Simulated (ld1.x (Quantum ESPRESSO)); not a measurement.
# A TM potential for tungsten, from input to tests, part 2 of 2

Task: generate the file, and judge it by its errors in other configurations, its logarithmic derivatives, its ghosts and its cutoff.

ld1.x (Quantum ESPRESSO) 7.5; PBE, scalar-relativistic. The steps go on from the part before.

### 3 Testing the new file in other configurations

Input file W.test.in:

```
 &input
   title='W', zed=74., rel=1, dft='PBE', iswitch=2,
   config='[Xe] 4f14 5d4.5 6s1.5 6p0'
 /
 &test
   file_pseudo='W.UPF', nconf=8,
   configts(1)='5d4.5 6s1.5 6p0',
   configts(2)='5d4 6s2 6p0',
   configts(3)='5d4 6s1 6p0',
   configts(4)='5d4 6s0 6p0',
   configts(5)='5d5 6s1 6p0',
   configts(6)='5d4 6s1 6p1',
   configts(7)='5d3 6s0 6p0',
   configts(8)='5d3 6s2 6p0'
 /
```

On the command line:

```console
$ ld1.x < W.test.in > W.test.out
```

W.test.out, the pseudopotential blocks, each with the warnings that came before it:

```text
     ---------------------- Testing the pseudopotential ----------------------

     W
     scalar relativistic calculation

     atomic number is 74.00   valence charge is  6.00
     dft =PBE   lsd =0 sic =0 latt =0  beta=0.20 tr2=1.0E-14
     mesh =1273 r(mesh) =  99.08072 xmin = -7.00 dx = 0.01250

     n l     nl             e AE (Ry)        e PS (Ry)    De AE-PS (Ry)
     3 2     5D   1( 4.50)       -0.28400       -0.28400        0.00000
     1 0     6S   1( 1.50)       -0.39787       -0.39787        0.00000
     2 1     6P   1( 0.00)       -0.09129       -0.09129       -0.00000

     eps = 8.4E-16  iter = 16

     Etot =  -32284.985079 Ry,  -16142.492540 Ha, -439259.599470 eV
     Etotps =   -33.704017 Ry,     -16.852008 Ha,    -458.566510 eV

     Ekin =      13.905331 Ry,       6.952665 Ha,     189.191660 eV
     Encl =     -37.868989 Ry,     -18.934494 Ha,    -515.233837 eV
     Ehrt =      13.691762 Ry,       6.845881 Ha,     186.285911 eV
     Ecxc =     -24.054161 Ry,     -12.027080 Ha,    -327.273528 eV
     (Ecc =     -18.685837 Ry,      -9.342919 Ha,    -254.233768 eV)
     Epseu=       0.622040 Ry,       0.311020 Ha,       8.463283 eV

     ---------------------- End of pseudopotential test ----------------------

     ---------------------- Testing the pseudopotential ----------------------

     W
     scalar relativistic calculation

     atomic number is 74.00   valence charge is  6.00
     dft =PBE   lsd =0 sic =0 latt =0  beta=0.20 tr2=1.0E-14
     mesh =1273 r(mesh) =  99.08072 xmin = -7.00 dx = 0.01250

     n l     nl             e AE (Ry)        e PS (Ry)    De AE-PS (Ry)
     3 2     5D   1( 4.00)       -0.32927       -0.33215        0.00287
     1 0     6S   1( 2.00)       -0.41988       -0.41857       -0.00131
     2 1     6P   1( 0.00)       -0.10005       -0.09879       -0.00126

     eps = 1.6E-16  iter = 10

     Etot =  -32285.036163 Ry,  -16142.518081 Ha, -439260.294494 eV
     Etotps =   -33.754260 Ry,     -16.877130 Ha,    -459.250108 eV
     dEtot_ae =      -0.051083 Ry
     dEtot_ps =      -0.050243 Ry,   Delta E=      -0.000840 Ry

     Ekin =      13.045337 Ry,       6.522668 Ha,     177.490848 eV
     Encl =     -37.199850 Ry,     -18.599925 Ha,    -506.129741 eV
     Ehrt =      13.455727 Ry,       6.727864 Ha,     183.074493 eV
     Ecxc =     -23.921791 Ry,     -11.960896 Ha,    -325.472552 eV
     (Ecc =     -18.685837 Ry,      -9.342919 Ha,    -254.233768 eV)
     Epseu=       0.866317 Ry,       0.433159 Ha,      11.786845 eV

     ---------------------- End of pseudopotential test ----------------------

     Warning: n=2, l=1 expected 0 nodes, found 1
     ---------------------- Testing the pseudopotential ----------------------

     W
     scalar relativistic calculation

     atomic number is 74.00   valence charge is  6.00
     dft =PBE   lsd =0 sic =0 latt =0  beta=0.20 tr2=1.0E-14
     mesh =1273 r(mesh) =  99.08072 xmin = -7.00 dx = 0.01250

     n l     nl             e AE (Ry)        e PS (Ry)    De AE-PS (Ry)
     3 2     5D   1( 4.00)       -0.86192       -0.86385        0.00193
     1 0     6S   1( 1.00)       -0.89530       -0.89555        0.00026
     2 1     6P   1( 0.00)       -0.50053       -0.50053        0.00000

     eps = 7.0E-15  iter = 11

     Etot =  -32284.383265 Ry,  -16142.191633 Ha, -439251.411371 eV
     Etotps =   -33.101746 Ry,     -16.550873 Ha,    -450.372191 eV
     dEtot_ae =       0.601814 Ry
     dEtot_ps =       0.602271 Ry,   Delta E=      -0.000457 Ry

     Ekin =      13.520508 Ry,       6.760254 Ha,     183.955886 eV
     Encl =     -34.049530 Ry,     -17.024765 Ha,    -463.267457 eV
     Ehrt =      10.486352 Ry,       5.243176 Ha,     142.674091 eV
     Ecxc =     -23.579048 Ry,     -11.789524 Ha,    -320.809290 eV
     (Ecc =     -18.685837 Ry,      -9.342919 Ha,    -254.233768 eV)
     Epseu=       0.519972 Ry,       0.259986 Ha,       7.074578 eV

     ---------------------- End of pseudopotential test ----------------------

     ---------------------- Testing the pseudopotential ----------------------

     W
     scalar relativistic calculation

     atomic number is 74.00   valence charge is  6.00
     dft =PBE   lsd =0 sic =0 latt =0  beta=0.20 tr2=1.0E-14
     mesh =1273 r(mesh) =  99.08072 xmin = -7.00 dx = 0.01250

     n l     nl             e AE (Ry)        e PS (Ry)    De AE-PS (Ry)
     3 2     5D   1( 4.00)       -1.46122       -1.46351        0.00229
     1 0     6S   1( 0.00)       -1.41739       -1.42078        0.00339
     2 1     6P   1( 0.00)       -0.95514       -0.95514        0.00000

     eps = 1.1E-15  iter =  7

     Etot =  -32283.230847 Ry,  -16141.615423 Ha, -439235.731921 eV
     Etotps =   -31.947287 Ry,     -15.973643 Ha,    -434.664980 eV
     dEtot_ae =       1.754233 Ry
     dEtot_ps =       1.756730 Ry,   Delta E=      -0.002498 Ry

     Ekin =      13.947005 Ry,       6.973503 Ha,     189.758674 eV
     Encl =     -30.397286 Ry,     -15.198643 Ha,    -413.576146 eV
     Ehrt =       7.703572 Ry,       3.851786 Ha,     104.812433 eV
     Ecxc =     -23.200578 Ry,     -11.600289 Ha,    -315.659942 eV
     (Ecc =     -18.685837 Ry,      -9.342919 Ha,    -254.233768 eV)

     ---------------------- End of pseudopotential test ----------------------

     ---------------------- Testing the pseudopotential ----------------------

     W
     scalar relativistic calculation

     atomic number is 74.00   valence charge is  6.00
     dft =PBE   lsd =0 sic =0 latt =0  beta=0.20 tr2=1.0E-14
     mesh =1273 r(mesh) =  99.08072 xmin = -7.00 dx = 0.01250

     n l     nl             e AE (Ry)        e PS (Ry)    De AE-PS (Ry)
     3 2     5D   1( 5.00)       -0.24382       -0.24253       -0.00129
     1 0     6S   1( 1.00)       -0.37816       -0.37983        0.00167
     2 1     6P   1( 0.00)       -0.08390       -0.08504        0.00114

     eps = 3.5E-15  iter =  9

     Etot =  -32284.923063 Ry,  -16142.461532 Ha, -439258.755698 eV
     Etotps =   -33.641064 Ry,     -16.820532 Ha,    -457.709988 eV
     dEtot_ae =       0.062016 Ry
     dEtot_ps =       0.062953 Ry,   Delta E=      -0.000937 Ry

     Ekin =      14.682912 Ry,       7.341456 Ha,     199.771197 eV
     Encl =     -38.458144 Ry,     -19.229072 Ha,    -523.249708 eV
     Ehrt =      13.907940 Ry,       6.953970 Ha,     189.227158 eV
     Ecxc =     -24.172261 Ry,     -12.086130 Ha,    -328.880363 eV
     (Ecc =     -18.685837 Ry,      -9.342919 Ha,    -254.233768 eV)
     Epseu=       0.398490 Ry,       0.199245 Ha,       5.421728 eV

     ---------------------- End of pseudopotential test ----------------------

     BEWARE! Errors in PS-KS equations
     ---------------------- Testing the pseudopotential ----------------------

     W
     scalar relativistic calculation

     atomic number is 74.00   valence charge is  6.00
     dft =PBE   lsd =0 sic =0 latt =0  beta=0.20 tr2=1.0E-14
     mesh =1273 r(mesh) =  99.08072 xmin = -7.00 dx = 0.01250

     n l     nl             e AE (Ry)        e PS (Ry)    De AE-PS (Ry)
     3 2     5D   1( 4.00)       -0.43350       -0.86385        0.43035  !
     1 0     6S   1( 1.00)       -0.49664       -0.89555        0.39892  !
     2 1     6P   1( 1.00)       -0.15553       -0.15553        0.00000

     eps = 4.9E-15  iter = 31

     Etot =  -32284.705784 Ry,  -16142.352892 Ha, -439255.799470 eV
     Etotps =   -33.257272 Ry,     -16.628636 Ha,    -452.488239 eV
     dEtot_ae =       0.279295 Ry
     dEtot_ps =       0.446745 Ry,   Delta E=      -0.167450 Ry

     Ekin =      13.364983 Ry,       6.682491 Ha,     181.839853 eV
     Encl =     -34.049532 Ry,     -17.024766 Ha,    -463.267478 eV
     Ehrt =      10.486353 Ry,       5.243176 Ha,     142.674100 eV
     Ecxc =     -23.579048 Ry,     -11.789524 Ha,    -320.809294 eV
     (Ecc =     -18.685837 Ry,      -9.342919 Ha,    -254.233768 eV)
     Epseu=       0.519972 Ry,       0.259986 Ha,       7.074580 eV

     ---------------------- End of pseudopotential test ----------------------

     Warning: n=1, l=0 expected 0 nodes, found 1
     ---------------------- Testing the pseudopotential ----------------------

     W
     scalar relativistic calculation

     atomic number is 74.00   valence charge is  6.00
     dft =PBE   lsd =0 sic =0 latt =0  beta=0.20 tr2=1.0E-14
     mesh =1273 r(mesh) =  99.08072 xmin = -7.00 dx = 0.01250

     n l     nl             e AE (Ry)        e PS (Ry)    De AE-PS (Ry)
     3 2     5D   1( 3.00)       -2.28639       -2.30860        0.02221  !
     1 0     6S   1( 0.00)       -2.08186       -2.08186        0.00000
     2 1     6P   1( 0.00)       -1.53018       -1.53018        0.00000

     eps = 5.8E-18  iter =  7

     Etot =  -32281.365306 Ry,  -16140.682653 Ha, -439210.349951 eV
     Etotps =   -30.070570 Ry,     -15.035285 Ha,    -409.130950 eV
     dEtot_ae =       3.619773 Ry
     dEtot_ps =       3.633447 Ry,   Delta E=      -0.013674 Ry

     Ekin =      11.667664 Ry,       5.833832 Ha,     158.746658 eV
     Encl =     -24.079366 Ry,     -12.039683 Ha,    -327.616462 eV
     Ehrt =       4.637882 Ry,       2.318941 Ha,      63.101604 eV
     Ecxc =     -22.296751 Ry,     -11.148375 Ha,    -303.362751 eV
     (Ecc =     -18.685837 Ry,      -9.342919 Ha,    -254.233768 eV)

     ---------------------- End of pseudopotential test ----------------------

     ---------------------- Testing the pseudopotential ----------------------

     W
     scalar relativistic calculation

     atomic number is 74.00   valence charge is  6.00
     dft =PBE   lsd =0 sic =0 latt =0  beta=0.20 tr2=1.0E-14
     mesh =1273 r(mesh) =  99.08072 xmin = -7.00 dx = 0.01250

     n l     nl             e AE (Ry)        e PS (Ry)    De AE-PS (Ry)
     3 2     5D   1( 3.00)       -0.99174       -1.00660        0.01486  !
     1 0     6S   1( 2.00)       -0.96542       -0.96384       -0.00159
     2 1     6P   1( 0.00)       -0.54328       -0.54328        0.00000

     eps = 3.9E-16  iter =  9

     Etot =  -32284.387175 Ry,  -16142.193588 Ha, -439251.464568 eV
     Etotps =   -33.097457 Ry,     -16.548728 Ha,    -450.313836 eV
     dEtot_ae =       0.597904 Ry
     dEtot_ps =       0.606560 Ry,   Delta E=      -0.008656 Ry

     Ekin =      11.311864 Ry,       5.655932 Ha,     153.905750 eV
     Encl =     -32.227863 Ry,     -16.113932 Ha,    -438.482416 eV
     Ehrt =       9.895033 Ry,       4.947516 Ha,     134.628779 eV
     Ecxc =     -23.208088 Ry,     -11.604044 Ha,    -315.762122 eV
     (Ecc =     -18.685837 Ry,      -9.342919 Ha,    -254.233768 eV)
     Epseu=       1.131598 Ry,       0.565799 Ha,      15.396172 eV

     ---------------------- End of pseudopotential test ----------------------
```

1 test gave no usable energy difference (5d4 6s1 6p1).

The tests as a table, with energies relative to 5d4.5 6s1.5 6p0. A star marks tests that logged a warning.

| valence configuration | charge | ΔE all-electron (eV) | error AE − PS (meV) |
| --- | --- | --- | --- |
| 5d4 6s2 6p0 | 0 | -0.695 | -11 |
| 5d4 6s1 6p0 * | +1 | 8.188 | -6.2 |
| 5d4 6s0 6p0 | +2 | 23.868 | -34 |
| 5d5 6s1 6p0 | 0 | 0.844 | -13 |
| 5d3 6s0 6p0 * | +3 | 49.250 | -186 |
| 5d3 6s2 6p0 | +1 | 8.135 | -118 |

### 4 Does it scatter like the atom?

Taken from the files of the generation run. The phase is arctan(r·u′/u) with u = r·R, unwrapped, with energies in Ry. A pole is an energy at which the radial function vanishes at the test radius. The pseudo phase is shifted by a multiple of π to meet the all-electron one at the reference energy. Levels narrower than the energy grid can be missing from the poles. The last column is the largest difference on the grid between −1 and +1 Ry.

| channel | radius (bohr) | reference (Ry) | poles AE | poles PS | window around the reference with phases within 0.05 rad (Ry) | largest difference near zero (rad) |
| --- | --- | --- | --- | --- | --- | --- |
| s | 3.50 | -0.40 | 0.37 | 0.36, 4.14 | below 1.6 | 0.006 |
| p | 3.50 | -0.09 | 1.34 | -0.43, 1.38 | -0.4 to 3.1 | 3.128 |
| d | 3.50 | -0.28 | -0.11, 3.14 | -0.11, 3.13 | the whole range | 0.000 |

Phases (rad) along the scan:

| E (Ry) | p AE | p PS | d AE | d PS |
| --- | --- | --- | --- | --- |
| -2.00 | 1.349 | 4.486 | 1.365 | 1.365 |
| -1.52 | 1.308 | 4.444 | 1.332 | 1.332 |
| -1.04 | 1.234 | 4.367 | 1.267 | 1.267 |
| -0.56 | 1.058 | 4.166 | 0.996 | 0.996 |
| -0.08 | 0.266 | 0.266 | -1.601 | -1.601 |
| 0.40 | -1.156 | -1.143 | -1.857 | -1.857 |
| 0.88 | -1.460 | -1.451 | -2.180 | -2.180 |
| 1.36 | -1.575 | -1.567 | -3.511 | -3.511 |
| 1.84 | -1.651 | -1.645 | -4.377 | -4.377 |
| 2.32 | -1.730 | -1.727 | -4.579 | -4.579 |
| 2.80 | -1.859 | -1.869 | -4.669 | -4.670 |
| 3.28 | -2.247 | -2.425 | -4.728 | -4.729 |
| 3.76 | -3.831 | -4.145 | -4.780 | -4.781 |
| 4.24 | -4.410 | -4.503 | -4.840 | -4.843 |
| 4.72 | -4.557 | -4.611 | -4.936 | -4.945 |

### 5 Cutoff and ghost test in a Bessel basis

A separate test, outside the generator: the pseudo-atom's Hamiltonian at the reference potential is diagonalised in spherical Bessel functions j_l(qr) that vanish at 20 bohr, with q² up to the cutoff.

All-electron valence levels (Ry): 6s -0.3979, 6p -0.0913, 5d -0.2840. The lowest levels of each channel (Ry) by cutoff; the last column sums, over occupied levels, occupation times the distance from the level at 400 Ry. A positive value at high cutoff is not a bound level.

| cutoff (Ry) | s #1 | s #2 | p #1 | p #2 | d #1 | f #1 | Σ f·Δε (mRy) |
| --- | --- | --- | --- | --- | --- | --- | --- |
| 8 | -1.7415 | -0.3931 | -0.0912 | 0.0499 | -0.0511 | 0.1082 | 1055.1 |
| 12 | -2.7861 | -0.3963 | -0.0913 | 0.0494 | -0.1636 | 0.1082 | 544.1 |
| 18 | -3.2071 | -0.3977 | -0.3300 | -0.0913 | -0.2556 | 0.1082 | 127.8 |
| 25 | -3.2507 | -0.3978 | -0.4289 | -0.0913 | -0.2791 | 0.1082 | 22.0 |
| 30 | -3.2524 | -0.3978 | -0.4384 | -0.0913 | -0.2832 | 0.1082 | 3.6 |
| 35 | -3.2525 | -0.3979 | -0.4397 | -0.0913 | -0.2839 | 0.1082 | 0.4 |
| 45 | -3.2532 | -0.3979 | -0.4398 | -0.0913 | -0.2839 | 0.1082 | 0.2 |
| 400 | -3.2535 | -0.3979 | -0.4402 | -0.0913 | -0.2840 | 0.1082 | 0.0 |

The sum stays within 10 mRy from 30 Ry and within 1 mRy from 35 Ry. The sum leaves out empty levels, which can need more. Ghost test: ghost states, bound below the all-electron valence or empty levels of the same l: s at -44.3 eV, p at -6.0 eV.

### 6 Summary of results

This closing draws on all 2 parts.

```
                                                quantity                                                                        value
               cutoffs for 10 and 1 mRy, occupied levels                                                              30 Ry and 35 Ry
                                            bound ghosts                                                s at -44.27 eV, p at -5.99 eV
                            largest test error (AE − PS)  -186 meV, for 5d3 6s0 6p0 (one of 3 tests with a warning) (1 test unsolved)
largest phase difference near zero energy, channels read                                                                    3.128 rad
```

In words: A bound ghost (s, p) makes it unfit for use: electrons can fall into a state that the atom doesn't have. By total energies transferability is poor: the largest error is 186 meV on 49.2 eV, for 5d3 6s0 6p0. That test lies far up in energy; among those under 40 eV, nearer to bonding, the largest error is 118 meV. Of the tests 1 gave no usable energy difference, which is a warning in itself. By its cutoff, 30 Ry for the looser tolerance, it is soft on the atom at that tolerance. The slowest occupied level is 5d: taken alone it needs 30 Ry to come within 1 mRy, against 15 Ry for 6s. Of the channels read, p scatters worst near zero energy, by up to 3.13 rad. A step near π is an extra or missing state, not a misfit of shape. The pseudo curves have a pole with no partner nearby in the atom's: p at -0.43 Ry. These are tests on the free atom; a crystal test is still owed.

Cost: the calculation behind this needed 3.1 s of wall time on one thread of Intel Xeon Platinum 8488C. The machine was shared with other jobs.
